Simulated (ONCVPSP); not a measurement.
**Th: variants of one ONCV potential**

One potential is built and tested. Then one design choice at a time is changed, to learn what it costs or gains.

The numbers are computed with ONCVPSP 4.0.1 (LDA (Perdew-Zunger), scalar-relativistic, spin-unpolarised reference atom).

1 further run of the same task is left out (it didn't finish).

### Step 1. The design

The settings as typed:

```json
{"element": "thorium (Th, Z = 90)", "type": "optimised norm-conserving Vanderbilt (ONCV)", "frozen core": "[Xe] 4f14", "valence charge": "22", "reference configuration": "5d10 6s2 6p6 6d2 7s1 (charge +1)", "partial waves": "6s+7s: rc 2.70 bohr, ncon 3, nbas 6, qcut 5 1/bohr, 3 projectors, debl 2.7 Ha; 6p: rc 2.45 bohr, ncon 4, nbas 7, qcut 4.9 1/bohr, 2 projectors, debl 2.4 Ha; 5d+6d: rc 1.60 bohr, ncon 4, nbas 8, qcut 8.8 1/bohr, 3 projectors, debl 1.5 Ha; f scattering state at 0.33 Ha: rc 2.85 bohr, ncon 3, nbas 7, qcut 3.5 1/bohr, 2 projectors, debl 3.2 Ha", "local potential": "polynomial inside 1.10 bohr (lpopt 5, dvloc0 3 Ha)", "core correction": "Teter function, fcfact 3.25, rcfact 1.1"}
```

The nodes and maxima of the atom's own shells, from an earlier all-electron run, set the scale for the radii.

All-electron outer shells of the reference configuration (LDA (Perdew-Zunger), scalar-relativistic, ld1.x):

| shell | level (eV) | outermost node (bohr) | outermost maximum (bohr) |
| --- | --- | --- | --- |
| 5d | -97.06 | 0.44 | 0.84 |
| 6s | -52.24 | 0.81 | 1.40 |
| 6p | -29.52 | 0.92 | 1.67 |
| 5f | -10.03 | 0.46 | 1.15 |
| 7s | -9.72 | 1.81 | 3.36 |
| 6d | -8.83 | 1.12 | 2.40 |
| 7p | -5.65 | 2.24 | 4.37 |

### Step 2. Generation of the first potential

The input, Th.dat:

```
# ATOM AND REFERENCE CONFIGURATION
# atsym  z   nc   nv     iexc    psfile
  Th 90.00   12    5        3      upf
#
#   n    l    f
    1    0    2.00
    2    0    2.00
    2    1    6.00
    3    0    2.00
    3    1    6.00
    3    2   10.00
    4    0    2.00
    4    1    6.00
    4    2   10.00
    4    3   14.00
    5    0    2.00
    5    1    6.00
    5    2   10.00
    6    0    2.00
    6    1    6.00
    6    2    2.00
    7    0    1.00
#
# PSEUDOPOTENTIAL AND OPTIMIZATION
# lmax
    3
#
#   l,   rc,      ep,       ncon, nbas, qcut
    0    2.70    0.00    3    6    5.00
    1    2.45    0.00    4    7    4.90
    2    1.60    0.00    4    8    8.80
    3    2.85    0.33    3    7    3.50
#
# LOCAL POTENTIAL
# lloc, lpopt,  rc(5),   dvloc0
    4    5    1.10    3.00
#
# VANDERBILT-KLEINMAN-BYLANDER PROJECTORs
# l, nproj, debl
    0    3    2.70
    1    2    2.40
    2    3    1.50
    3    2    3.20
#
# MODEL CORE CHARGE
# icmod, fcfact, rcfact
    3    3.25    1.10
#
# LOG DERIVATIVE ANALYSIS
# epsh1, epsh2, depsh
   -5.00    5.00    0.04
#
# OUTPUT GRID
# rlmax, drl
    6.00    0.01
#
# TEST CONFIGURATIONS
# ncnf
    4
# nvcnf
#   n    l    f
    5
    5    2   10.00
    6    0    2.00
    6    1    6.00
    6    2    2.00
    7    0    2.00
#
    5
    5    2   10.00
    6    0    2.00
    6    1    6.00
    6    2    2.00
    7    0    0.00
#
    5
    5    2   10.00
    6    0    2.00
    6    1    6.00
    6    2    1.00
    7    0    0.00
#
    6
    5    2   10.00
    6    0    2.00
    6    1    6.00
    6    2    1.00
    7    0    2.00
    5    3    1.00
#
```

Command:

```bash
$ oncvpsp.x < Th.dat > Th.out
```

What the program wrote to Th.out (without the consistency checks and plot data):

```text
ONCVPSP  (Optimized Norm-Conservinng Vanderbilt PSeudopotential)
scalar-relativistic version 4.0.1

#   n    l    f        energy (Ha)
    1    0    2.00    -4.0419688E+03
    2    0    2.00    -7.4974523E+02
    2    1    6.00    -6.2739344E+02
    3    0    2.00    -1.8806665E+02
    3    1    6.00    -1.5392770E+02
    3    2   10.00    -1.2334389E+02
    4    0    2.00    -4.7421653E+01
    4    1    6.00    -3.6263291E+01
    4    2   10.00    -2.4715000E+01
    4    3   14.00    -1.2341982E+01
    5    0    2.00    -1.0637710E+01
    5    1    6.00    -7.2267207E+00
    5    2   10.00    -3.5670616E+00
    6    0    2.00    -1.9196366E+00
    6    1    6.00    -1.0847946E+00
    6    2    2.00    -3.2466498E-01
    7    0    1.00    -3.5709395E-01

Reference configufation results
  iterations    25
  all-electron total energy (Ha)   -2.64340079D+04

Begin loop to  construct optimized pseudo wave functions
and semi-local pseudopoentials for all angular momenta

   Wellstate for l =  0  n =  9
     eigenvalue =   2.3429
     asymptotic potential =   2.8429
     half-point radius =  4.2510

Calculating optimized projector #   1

 for l=   0

    Fraction of norm inside rc  0.979892
    Optimizing pswf for qcut=   5.01 a_B^-1,  ecut=  12.54 Ha
    Residual kinetic energy error=  7.43D-07 Ha

    Energy error per electron        Cutoff
         Ha          eV             Ha
         0.01000     0.27211        5.59
         0.00100     0.02721        8.01
         0.00010     0.00272        9.67
         0.00001     0.00027       11.08

Calculating optimized projector #   2

 for l=   0

    Fraction of norm inside rc  0.162316
    Optimizing pswf for qcut=   5.01 a_B^-1,  ecut=  12.54 Ha
    Residual kinetic energy error=  6.32D-07 Ha

    Energy error per electron        Cutoff
         Ha          eV             Ha
         0.01000     0.27211        4.79
         0.00100     0.02721        7.74
         0.00010     0.00272        9.59
         0.00001     0.00027       11.02

Calculating optimized projector #   3

 for l=   0

    Fraction of norm inside rc  0.141265
    Optimizing pswf for qcut=   5.01 a_B^-1,  ecut=  12.54 Ha
    Residual kinetic energy error=  9.42D-05 Ha

    Energy error per electron        Cutoff
         Ha          eV             Ha
         0.01000     0.27211        7.89
         0.00100     0.02721        9.88
         0.00010     0.00272       12.46
         0.00001     0.00027       24.72

   Wellstate for l =  1  n =  8
     eigenvalue =   1.3152
     asymptotic potential =   1.8152
     half-point radius =  4.1170

Calculating optimized projector #   1

 for l=   1

    Fraction of norm inside rc  0.836841
    Optimizing pswf for qcut=   4.90 a_B^-1,  ecut=  11.98 Ha
    Residual kinetic energy error=  2.73D-05 Ha

    Energy error per electron        Cutoff
         Ha          eV             Ha
         0.01000     0.27211        4.74
         0.00100     0.02721        8.83
         0.00010     0.00272       10.99
         0.00001     0.00027       19.10

Calculating optimized projector #   2

 for l=   1

    Fraction of norm inside rc  0.148519
    Optimizing pswf for qcut=   4.90 a_B^-1,  ecut=  11.98 Ha
    Residual kinetic energy error=  3.34D-04 Ha

    Energy error per electron        Cutoff
         Ha          eV             Ha
         0.01000     0.27211        7.02
         0.00100     0.02721       10.54
         0.00010     0.00272       18.82
         0.00001     0.00027       32.06

   Wellstate for l =  2  n =  7
     eigenvalue =   1.1753
     asymptotic potential =   1.6753
     half-point radius =  3.2913

Calculating optimized projector #   1

 for l=   2

    Fraction of norm inside rc  0.966500
    Optimizing pswf for qcut=   8.79 a_B^-1,  ecut=  38.64 Ha
    Residual kinetic energy error=  4.10D-05 Ha

    Energy error per electron        Cutoff
         Ha          eV             Ha
         0.01000     0.27211       28.17
         0.00100     0.02721       32.90
         0.00010     0.00272       37.27
         0.00001     0.00027       76.81

Calculating optimized projector #   2

 for l=   2

    Fraction of norm inside rc  0.073464
    Optimizing pswf for qcut=   8.79 a_B^-1,  ecut=  38.64 Ha
    Residual kinetic energy error=  2.45D-05 Ha

    Energy error per electron        Cutoff
         Ha          eV             Ha
         0.01000     0.27211       24.65
         0.00100     0.02721       30.88
         0.00010     0.00272       35.89
         0.00001     0.00027       46.09

Calculating optimized projector #   3

 for l=   2

    Fraction of norm inside rc  0.098180
    Optimizing pswf for qcut=   8.79 a_B^-1,  ecut=  38.64 Ha
    Residual kinetic energy error=  5.83D-05 Ha

    Energy error per electron        Cutoff
         Ha          eV             Ha
         0.01000     0.27211       26.38
         0.00100     0.02721       32.65
         0.00010     0.00272       37.63
         0.00001     0.00027       51.08

WARNING wellstate: localized bound state found for n= 5 l= 3
WARNING this state with energy -0.36845352
WARNING will be used for the first projector

   Wellstate for l =  3  n =  9
     eigenvalue =   2.8315
     asymptotic potential =   3.3315
     half-point radius =  5.4450

Calculating optimized projector #   1

 for l=   3

    Fraction of norm inside rc  0.935324
    Optimizing pswf for qcut=   3.50 a_B^-1,  ecut=   6.11 Ha
    Residual kinetic energy error=  1.04D-01 Ha

    Energy error per electron        Cutoff
         Ha          eV             Ha
         0.01000     0.27211       24.93
         0.00100     0.02721       42.86
         0.00010     0.00272       89.59

Calculating optimized projector #   2

 for l=   3

    Fraction of norm inside rc  0.138863
    Optimizing pswf for qcut=   3.50 a_B^-1,  ecut=   6.11 Ha
    Residual kinetic energy error=  6.12D-01 Ha

    Energy error per electron        Cutoff
         Ha          eV             Ha
         0.01000     0.27211       43.96
         0.00100     0.02721       86.14

Construct Vanderbilt / Kleinmman-Bylander projectors

B matrix Hermiticity error, ll=   0
   1   2    1.6362E-04
   1   3    4.7774E-04
   2   3   -1.4974E-04

  Orthonormal projector coefficients  1.5487E+01  2.5157E+00  3.1394E-01

B matrix Hermiticity error, ll=   1
   1   2   -2.4935E-04

  Orthonormal projector coefficients  9.9774E+00  1.0420E+00

B matrix Hermiticity error, ll=   2
   1   2    5.9568E-04
   1   3   -9.0709E-04
   2   3    1.0321E-04

  Orthonormal projector coefficients  4.8573E+00 -1.7465E+00 -5.1173E-01

B matrix Hermiticity error, ll=   3
   1   2   -2.6196E-04

  Orthonormal projector coefficients  5.3769E+01 -3.8227E+00

Model core correction analysis
  based on d2Exc/dn_idn_j

d2excae - all-electron derivatives

   -2.363112D-02   -9.778400D-03   -5.440884D-03   -1.561642D-03
   -1.114942D-03
   -9.778577D-03   -2.131109D-02   -1.767678D-02   -6.762565D-03
   -2.397711D-03
   -5.441126D-03   -1.767691D-02   -1.880401D-02   -1.129179D-02
   -4.642698D-03
   -1.561644D-03   -6.762052D-03   -1.129108D-02   -1.701805D-02
   -1.626525D-02
   -1.114953D-03   -2.397603D-03   -4.641988D-03   -1.625910D-02
   -2.423657D-02

d2excps - pseudofunction derivatives with no core correction

   -3.832623D-02   -1.786812D-02   -8.401093D-03   -2.582003D-03
   -2.108577D-03
   -1.786770D-02   -2.011769D-02   -1.715793D-02   -6.823844D-03
   -2.409461D-03
   -8.400541D-03   -1.715784D-02   -1.915693D-02   -1.133262D-02
   -4.630754D-03
   -2.582041D-03   -6.824378D-03   -1.133296D-02   -1.717201D-02
   -1.631091D-02
   -2.108807D-03   -2.410194D-03   -4.630862D-03   -1.630495D-02
   -2.424553D-02

rms 2nd derivative error    3.849826E-03

rmatch, rhocmatch    0.8071   24.6749

Teter function model core charge with specified parameters

d2excps - pseudofunction derivatives with core correction

   -3.323188D-02   -1.620642D-02   -8.075829D-03   -2.170105D-03
   -1.856593D-03
   -1.620589D-02   -1.934011D-02   -1.704497D-02   -6.684288D-03
   -2.292736D-03
   -8.075251D-03   -1.704488D-02   -1.912677D-02   -1.131037D-02
   -4.615208D-03
   -2.170109D-03   -6.684815D-03   -1.131071D-02   -1.713533D-02
   -1.628964D-02
   -1.856610D-03   -2.292625D-03   -4.614508D-03   -1.628347D-02
   -2.422770D-02

rms 2nd derivative error    2.795465E-03

Pseudoatom total energy -176.759702

Diagnostic tests using Vanderbilt-Kleinman-Bylander pseudopotentials
  1 or more projectors used as specified by nproj input data

   l    rcore       rmatch      e in        delta e   norm test  slope test

   0   2.7021365   2.7841793  -1.9196366   0.0000000   1.0001370   1.0001266
   0   2.7021365   2.7841793  -0.3570939   0.0000035   1.0000354   0.9999994
   0   2.7021365   2.7841793   2.3429061   0.0000087   1.0002665   1.0002665

   1   2.4554981   2.5300523  -1.0847946   0.0000010   1.0002232   1.0002319
   1   2.4554981   2.5300523   1.3152054   0.0000295   1.0001694   1.0001694

   2   1.6057686   1.6545232  -3.5670616  -0.0000152   1.0003190   1.0003229
   2   1.6057686   1.6545232  -0.3246650   0.0000179   1.0000850   1.0000802
   2   1.6057686   1.6545232   1.1753350   0.0000508   1.0003683   1.0003683

   3   2.8516034   2.9381842  -0.3684535  -0.0003905   0.9988799   0.9981776
   3   2.8516034   2.9381842   2.8315465  -0.0041123   1.0004044   1.0004044

 Testing for bound ghosts
   n   l    E NL Schr. Eq   E Basis Diag.   E Cutoff

       0                       -5.162993     26.24  WARNING - GHOST(-)
   1   0       -1.919637       -1.919608     26.24
   2   0       -0.357090       -0.354137     26.24

       1                       -1.398978     37.06  WARNING - GHOST(-)
   2   1       -1.084794       -1.084785     37.06

   3   2       -3.567077       -3.567076    173.05
   4   2       -0.324647       -0.273348    173.05

   4   3       -0.368844       -0.366702     36.57

 Testing for highly-localized positive-energy ghosts
       l    <radius>/rc     E Basis Diag.   E Cutoff

       3        0.594443       19.379780     36.57  WARNING - GHOST(+)

       3        0.901289       62.258873     36.57  WARNING - GHOST(+)

Test configuration 0

   n   l     f        eae           eps        diff
   1   0  2.0000-4041.96882956
   2   0  2.0000 -749.74523183
   2   1  6.0000 -627.39343526
   3   0  2.0000 -188.06665430
   3   1  6.0000 -153.92769957
   3   2 10.0000 -123.34388647
   4   0  2.0000  -47.42165256
   4   1  6.0000  -36.26329098
   4   2 10.0000  -24.71499954
   4   3 14.0000  -12.34198236
   5   0  2.0000  -10.63771004
   5   1  6.0000   -7.22672069
   5   2 10.0000   -3.56706163   -3.56707682   -1.52D-05
   6   0  2.0000   -1.91963661   -1.91963661    0.00D+00
   6   1  6.0000   -1.08479465   -1.08479369    9.55D-07
   6   2  2.0000   -0.32466498   -0.32464713    1.79D-05
   7   0  1.0000   -0.35709395   -0.35709043    3.52D-06

    Total energies and differences
      AE_ref= -2.64340079D+04  AE_tst= -2.64340079D+04  dif=  0.00D+00
      PS_ref= -1.76759702D+02  PS_tst= -1.76759702D+02  dif=  2.84D-14
      PSP excitation error= -2.84D-14

Test configuration 1

   n   l     f        eae           eps        diff
   1   0  2.0000-4041.74326541
   2   0  2.0000 -749.52045909
   2   1  6.0000 -627.16866139
   3   0  2.0000 -187.84180133
   3   1  6.0000 -153.70284732
   3   2 10.0000 -123.11909122
   4   0  2.0000  -47.19678589
   4   1  6.0000  -36.03843624
   4   2 10.0000  -24.49016895
   4   3 14.0000  -12.11714959
   5   0  2.0000  -10.41314121
   5   1  6.0000   -7.00226181
   5   2 10.0000   -3.34286315   -3.34153225    1.33D-03
   6   0  2.0000   -1.69645960   -1.69589847    5.61D-04
   6   1  6.0000   -0.86272312   -0.86272237    7.46D-07
   6   2  2.0000   -0.11801677   -0.11802146   -4.69D-06
   7   0  2.0000   -0.16806063   -0.16802860    3.20D-05

    Total energies and differences
      AE_ref= -2.64340079D+04  AE_tst= -2.64342687D+04  dif= -2.61D-01
      PS_ref= -1.76759702D+02  PS_tst= -1.77020479D+02  dif= -2.61D-01
      PSP excitation error=  6.17D-05

Test configuration 2

   n   l     f        eae           eps        diff
   1   0  2.0000-4042.22837874
   2   0  2.0000 -750.00374065
   2   1  6.0000 -627.65194088
   3   0  2.0000 -188.32518829
   3   1  6.0000 -154.18622889
   3   2 10.0000 -123.60235583
   4   0  2.0000  -47.68010040
   4   1  6.0000  -36.52170716
   4   2 10.0000  -24.97337468
   4   3 14.0000  -12.60035511
   5   0  2.0000  -10.89546724
   5   1  6.0000   -7.48423651
   5   2 10.0000   -3.82406166   -3.82613109   -2.07D-03
   6   0  2.0000   -2.17420509   -2.17514104   -9.36D-04
   6   1  6.0000   -1.33657069   -1.33661048   -3.98D-05
   6   2  2.0000   -0.55523651   -0.55525135   -1.48D-05

    Total energies and differences
      AE_ref= -2.64340079D+04  AE_tst= -2.64335493D+04  dif=  4.59D-01
      PS_ref= -1.76759702D+02  PS_tst= -1.76300877D+02  dif=  4.59D-01
      PSP excitation error= -1.76D-04

Test configuration 3

   n   l     f        eae           eps        diff
   1   0  2.0000-4042.58484435
   2   0  2.0000 -750.36188450
   2   1  6.0000 -628.01002975
   3   0  2.0000 -188.68246671
   3   1  6.0000 -154.54347301
   3   2 10.0000 -123.95985608
   4   0  2.0000  -48.03641101
   4   1  6.0000  -36.87789565
   4   2 10.0000  -25.32952770
   4   3 14.0000  -12.95645538
   5   0  2.0000  -11.24962170
   5   1  6.0000   -7.83770112
   5   2 10.0000   -4.17637279   -4.17831310   -1.94D-03
   6   0  2.0000   -2.51817132   -2.51940861   -1.24D-03
   6   1  6.0000   -1.66969303   -1.66949368    1.99D-04
   6   2  1.0000   -0.84814103   -0.84818404   -4.30D-05

    Total energies and differences
      AE_ref= -2.64340079D+04  AE_tst= -2.64328500D+04  dif=  1.16D+00
      PS_ref= -1.76759702D+02  PS_tst= -1.75601489D+02  dif=  1.16D+00
      PSP excitation error= -2.69D-04

Test configuration 4

   n   l     f        eae           eps        diff
   1   0  2.0000-4041.59902903
   2   0  2.0000 -749.36799381
   2   1  6.0000 -627.01695919
   3   0  2.0000 -187.67744228
   3   1  6.0000 -153.53855130
   3   2 10.0000 -122.95558893
   4   0  2.0000  -47.03448290
   4   1  6.0000  -35.87656225
   4   2 10.0000  -24.32838492
   4   3 14.0000  -11.95412725
   5   0  2.0000  -10.25393862
   5   1  6.0000   -6.84648115
   5   2 10.0000   -3.19612863   -3.26956225   -7.34D-02
   6   0  2.0000   -1.60071055   -1.62794121   -2.72D-02
   6   1  6.0000   -0.79169543   -0.80442031   -1.27D-02
   6   2  1.0000   -0.09178195   -0.09124556    5.36D-04
   7   0  2.0000   -0.15561373   -0.15459419    1.02D-03
   5   3  1.0000   -0.05180964   -0.09251326   -4.07D-02

    Total energies and differences
      AE_ref= -2.64340079D+04  AE_tst= -2.64342632D+04  dif= -2.55D-01
      PS_ref= -1.76759702D+02  PS_tst= -1.77036136D+02  dif= -2.76D-01
      PSP excitation error=  2.11D-02
```

Wall time 8.3 s (1 thread, shared host).

The projector energies used in the f channel were -0.368, 2.832 Ha; the program set a typed value aside.

All-electron and pseudo partial waves u(r) = r·R(r), from the program's wave files:

```
r (bohr)    6s AE   6s PS
   0.143  -0.1665  0.0999
   0.285   0.3476  0.2034
   0.428  -0.2611  0.3143
   0.570  -0.5500  0.4300
   0.713  -0.3099  0.5476
   0.855   0.1314  0.6578
   0.998   0.5373  0.7533
   1.140   0.8107  0.8242
   1.283   0.9503  0.8649
   1.425   0.9829  0.8722
   1.568   0.9437  0.8471
   1.710   0.8630  0.7945
   1.853   0.7619  0.7211
   1.995   0.6565  0.6360
   2.138   0.5543  0.5461
   2.280   0.4617  0.4593
   2.423   0.3795  0.3791
   2.565   0.3095  0.3095
   2.708   0.2501  0.2501
   2.850   0.2011  0.2011
   2.992   0.1609  0.1609
   3.135   0.1279  0.1279
   3.278   0.1013  0.1013
   3.420   0.0801  0.0801
   3.563   0.0631  0.0631
   3.705   0.0496  0.0496
```

Densities times 4π (e/bohr³); a dash where the program caps the true core:

```
r (bohr)  pseudo valence  true core  model core
   0.143           1.368          –       73.86
   0.428           13.43          –       37.79
   0.713           26.17      42.52        8.94
   0.998           15.65      7.405      0.6964
   1.283           6.156     0.9655    0.001792
   1.568           3.111     0.1088    0.001089
   1.853           1.829    0.01158   4.161e-05
   2.138           1.045   0.001204   9.196e-06
   2.423          0.5819  0.0001242   7.768e-06
   2.708          0.3334  1.282e-05           0
   2.992          0.2011  1.297e-06           0
   3.278          0.1268      1e-07           0
   3.563         0.08301          0           0
```

### Step 3. Transferability, from the output's test configurations

Energies count from the reference configuration 5d10 6s2 6p6 6d2 7s1; the error is all-electron less pseudo.

```csv
valence configuration,charge,ΔE all-electron (eV),error AE − PS (meV)
5d10 6s2 6p6 6d2 7s2,0,-7.094,+1.7
5d10 6s2 6p6 6d2 7s0,+2,12.480,-4.8
5d10 6s2 6p6 6d1 7s0,+3,31.509,-7.3
5d10 5f1 6s2 6p6 6d1 7s2,0,-6.948,+574
```

### Step 4. Scattering by logarithmic derivatives

Taken from the files of the generation run. The phase is arctan(r·R′/R) of the radial function R, unwrapped, with energies in Ha. A pole is an energy at which the radial function vanishes at the test radius. The pseudo phase is shifted by a multiple of π to meet the all-electron one at the reference energy. Levels narrower than the energy grid can be missing from the poles. Where the grid stepped over a known ghost or core level, its pole and its step of π were put in at the level's energy. The last column is the largest difference on the grid between −0.5 and +0.5 Ha.

| channel | radius (bohr) | reference (Ha) | poles AE | poles PS | window around the reference with phases within 0.05 rad (Ha) | largest difference near zero (rad) |
| --- | --- | --- | --- | --- | --- | --- |
| s | 2.73 | -0.36 | -1.83, 1.82 | -1.83, 1.82 | below 3.9 | 0.000 |
| p | 2.49 | -1.08 | -0.60, 4.13 | -1.40, -0.60, 4.08 | above -1.4 | 0.000 |
| d | 1.63 | -0.32 | -3.23 | -3.23 | the whole range | 0.000 |
| f | 2.89 | -0.37 | -0.28, 2.00 | -0.26, 1.64 | -0.4 to -0.2 | 0.356 |

Phases (rad) along the scan:

```
E (Ha)    f AE    f PS    s AE    s PS
 -4.96   1.446   1.473   1.421   1.421
 -4.48   1.439   1.468   1.409   1.409
 -4.00   1.430   1.462   1.393   1.393
 -3.52   1.419   1.455   1.371   1.371
 -3.04   1.405   1.446   1.336   1.336
 -2.56   1.387   1.433   1.263   1.263
 -2.08   1.361   1.416   0.417   0.417
 -1.60   1.321   1.388  -1.732  -1.732
 -1.12   1.244   1.333  -1.898  -1.898
 -0.64   0.923   1.095  -2.189  -2.189
 -0.16  -1.749  -1.700  -3.329  -3.328
  0.32  -2.381  -2.738  -4.300  -4.300
  0.80  -4.106  -4.496  -4.539  -4.539
  1.28  -4.532  -4.660  -4.641  -4.641
  1.76  -4.668  -4.727  -4.705  -4.705
  2.24  -4.756  -4.780  -4.759  -4.759
  2.72  -4.859  -4.862  -4.818  -4.818
  3.20  -5.137  -5.258  -4.913  -4.913
  3.68  -7.088  -7.558  -5.171  -5.178
  4.16  -7.637  -7.751  -6.714  -6.795
  4.64  -7.751  -7.804  -7.535  -7.558
```

### Step 5. Plane-wave cutoff and ghosts

Read off the output, the cutoffs (Ha) at which the residual kinetic energy of the hardest occupied pseudo-wave falls to 1 and 0.1 mHa per electron: 33 Ha and 37 Ha.

The program's own ghost test: GHOST(-) flagged for s at -140.5 eV, p at -38.1 eV; GHOST(+) flagged for f at 527.4 eV, f at 1694.2 eV.

Cutoff (Ha) at which the first wave of each channel reaches a given error (Ha per electron):

```
  error    s     p     d     f
1.0e-02  5.6   4.7  28.2  24.9
3.2e-03  6.9   7.5  30.6  30.5
1.0e-03  8.0   8.8  32.9  42.9
3.2e-04  8.8  10.0  34.9  60.1
1.0e-04  9.7  11.0  37.3  89.6
```

[end of part 1 of 2]
